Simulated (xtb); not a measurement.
**CH5AsS (SMILES [H][As]([H])SC) at GFN1-xTB**

Aim: the vertical singlet–triplet gap of CH5AsS at GFN1-xTB, from 2 runs. 

Program for the calculation: xtb 6.7.1.

15 further runs of the same task are left out: 15 set aside as unsound or not needed.

### Step 1. The molecule

CH5AsS has 8 atoms, charge 0, and is taken as a singlet. SMILES: `[H][As]([H])SC`. The shape comes from GFN2-xTB, which is rough for such elements, and wasn't checked as a minimum. This is one conformer, not always the lowest.

Bond lengths: As1–S4 2.222 Å, S4–C5 1.832 Å, As1–H2 1.504 Å, As1–H3 1.499 Å, C5–H6 1.087 Å, C5–H7 1.084 Å, C5–H8 1.087 Å. Angles: As1–S4–C5 99.9°, H2–As1–S4 95.6°, H3–As1–S4 94.2°, S4–C5–H6 110.2°, S4–C5–H7 106.0°, S4–C5–H8 110.1°, H2–As1–H3 89.2°, H6–C5–H7 109.8°, H6–C5–H8 110.7°, H7–C5–H8 109.9°.

### Step 2. Energy and forces at GFN1-xTB

File input.inp:

```
$chrg 0
$spin 0
$end
```

File struc.xyz:

```xyz
8

As     0.77130000     1.53928000     0.10156000
H      2.03029000     1.54600000    -0.72043000
H      0.20633000     2.60113000    -0.79313000
S     -0.19727000    -0.13296000    -0.99611000
C     -0.63421000    -1.22271000     0.41034000
H      0.26371000    -1.53352000     0.93725000
H     -1.12406000    -2.08791000    -0.02217000
H     -1.31609000    -0.70930000     1.08269000
```

Started as:

```bash
xtb struc.xyz -I input.inp --grad --gfn1 --json | tee xtb.out
```

The program printed, shortened:

```text
* xtb version 6.7.1
[...]
[WARNING] Please study the warnings concerning your input carefully
-1- prog_main_parseArguments: The use of '--gfn1' is discouraged, please use '--gfn 1' next time
########################################################################
[...]
          :  # basis functions                  34          :
[...]
          :  # electrons                        20          :
[...]
          :  Hamiltonian                  GFN1-xTB          :
[...]
          :  net charge                          0          :
          :  unpaired electrons                  0          :
[...]
   *** convergence criteria satisfied after 11 iterations ***
[...]
         ::                     SUMMARY                     ::
         :::::::::::::::::::::::::::::::::::::::::::::::::::::
         :: total energy             -10.890455683825 Eh    ::
         :: gradient norm              0.015158200548 Eh/a0 ::
         :: HOMO-LUMO gap              5.098451600297 eV    ::
         ::.................................................::
         :: SCC energy               -10.960115039823 Eh    ::
         :: -> electrostatic           0.004632599763 Eh    ::
         :: repulsion energy           0.072218922903 Eh    ::
         :: dispersion energy         -0.002559566905 Eh    ::
         :: halogen bond corr.         0.000000000000 Eh    ::
         :: add. restraining           0.000000000000 Eh    ::
         :: total charge              -0.000000000000 e     ::
         :::::::::::::::::::::::::::::::::::::::::::::::::::::
[...]
        10        2.0000           -0.4024184             -10.9504 (HOMO)
        11                         -0.2150538              -5.8519 (LUMO)
[...]
     #   Z sym  total        # sym  WBO       # sym  WBO       # sym  WBO
 ---------------------------------------------------------------------------
     1  33      3.268 --     4      1.275     2      0.984     3      0.983
     2   1      1.007 --     1      0.984
     3   1      1.006 --     1      0.983
     4  16      2.294 --     1      1.275     5      0.972
     5   6      3.985 --     6      1.000     8      0.999     7      0.990
                             4      0.972
     6   1      1.012 --     5      1.000
     7   1      1.013 --     5      0.990
     8   1      1.013 --     5      0.999
 ---------------------------------------------------------------------------
[...]
          | TOTAL ENERGY              -10.890455683825 Eh   |
          | GRADIENT NORM               0.015158200548 Eh/α |
          | HOMO-LUMO GAP               5.098451600297 eV   |
           -------------------------------------------------
[...]
```

Standard error:

```text
normal termination of xtb
```

Run time: 0.03 s. Hardware: 1 thread of Arm Neoverse N1, shared host.

### Step 3. The triplet, same level

File detailed.inp:

```
$chrg 0
$spin 2
$end
```

File struc.xyz:

```xyz
8
AsH2(SMe)
As     0.771300     1.539280     0.101560
H      2.030290     1.546000    -0.720430
H      0.206330     2.601130    -0.793130
S     -0.197270    -0.132960    -0.996110
C     -0.634210    -1.222710     0.410340
H      0.263710    -1.533520     0.937250
H     -1.124060    -2.087910    -0.022170
H     -1.316090    -0.709300     1.082690
```

Started as:

```bash
xtb -I detailed.inp --gfn 1 --grad --json -P 1 -- struc.xyz > run.log 2> xtb.err
```

The program printed, shortened:

```text
* xtb version 6.7.1
[...]
          :  # basis functions                  34          :
[...]
          :  # electrons                        20          :
[...]
          :  Hamiltonian                  GFN1-xTB          :
[...]
          :  net charge                          0          :
          :  unpaired electrons                  2          :
[...]
   *** convergence criteria satisfied after 20 iterations ***
[...]
         ::                     SUMMARY                     ::
         :::::::::::::::::::::::::::::::::::::::::::::::::::::
         :: total energy             -10.695782694971 Eh    ::
         :: gradient norm              0.100713727872 Eh/a0 ::
         :: HOMO-LUMO gap              0.562887912476 eV    ::
         ::.................................................::
         :: SCC energy               -10.765442050969 Eh    ::
         :: -> electrostatic           0.002003796041 Eh    ::
         :: repulsion energy           0.072218922903 Eh    ::
         :: dispersion energy         -0.002559566905 Eh    ::
         :: halogen bond corr.         0.000000000000 Eh    ::
         :: add. restraining           0.000000000000 Eh    ::
         :: total charge              -0.000000000000 e     ::
         :::::::::::::::::::::::::::::::::::::::::::::::::::::
[...]
        11        1.0000           -0.2123396              -5.7781 (HOMO)
        12        0.0000           -0.1916538              -5.2152 (LUMO)
[...]
     #   Z sym  total        # sym  WBO       # sym  WBO       # sym  WBO
 ---------------------------------------------------------------------------
     1  33      3.096 --     4      1.094     3      0.950     2      0.874
     2   1      0.973 --     1      0.874
     3   1      0.980 --     1      0.950
     4  16      2.277 --     1      1.094     5      0.962
     5   6      3.963 --     7      0.986     6      0.972     4      0.962
                             8      0.960
     6   1      1.053 --     5      0.972
     7   1      1.078 --     5      0.986
     8   1      1.053 --     5      0.960
 ---------------------------------------------------------------------------
[...]
          | TOTAL ENERGY              -10.695782694971 Eh   |
          | GRADIENT NORM               0.100713727872 Eh/α |
          | HOMO-LUMO GAP               0.562887912476 eV   |
           -------------------------------------------------
[...]
```

Standard error:

```text
normal termination of xtb
```

Run time: 0.034 s. Hardware: 1 thread of Arm Neoverse N1, shared host.

### Step 4. Results

At GFN1-xTB:

| quantity | value |
| --- | --- |
| singlet: total energy | -10.89046 Eh |
| singlet: dipole moment | 0.98 D |
| singlet: HOMO energy | -10.95 eV |
| singlet: LUMO energy | -5.85 eV |
| singlet: HOMO–LUMO gap | 5.10 eV |
| singlet: dispersion energy | -6.72 kJ/mol |
| singlet: largest force on an atom | 0.488 eV/Å |
| triplet: total energy | -10.69578 Eh |
| triplet: dipole moment | 0.55 D |
| triplet: HOMO energy (partly filled) | -5.78 eV |
| triplet: LUMO energy | -5.22 eV |
| triplet: dispersion energy | -6.72 kJ/mol |
| triplet: largest force on an atom | 3.668 eV/Å |
| vertical energy of the triplet above the singlet | 5.297 eV |

What this shows: The method runs without spin polarisation, so open shells lack the exchange term that lowers high spin: such gaps come out too high and can have the wrong sign. The largest force (singlet) is 0.49 eV/Å: the shape isn't a stationary point for this species at this level. At this shape the triplet lies 5.30 eV (122 kcal/mol) above the singlet.
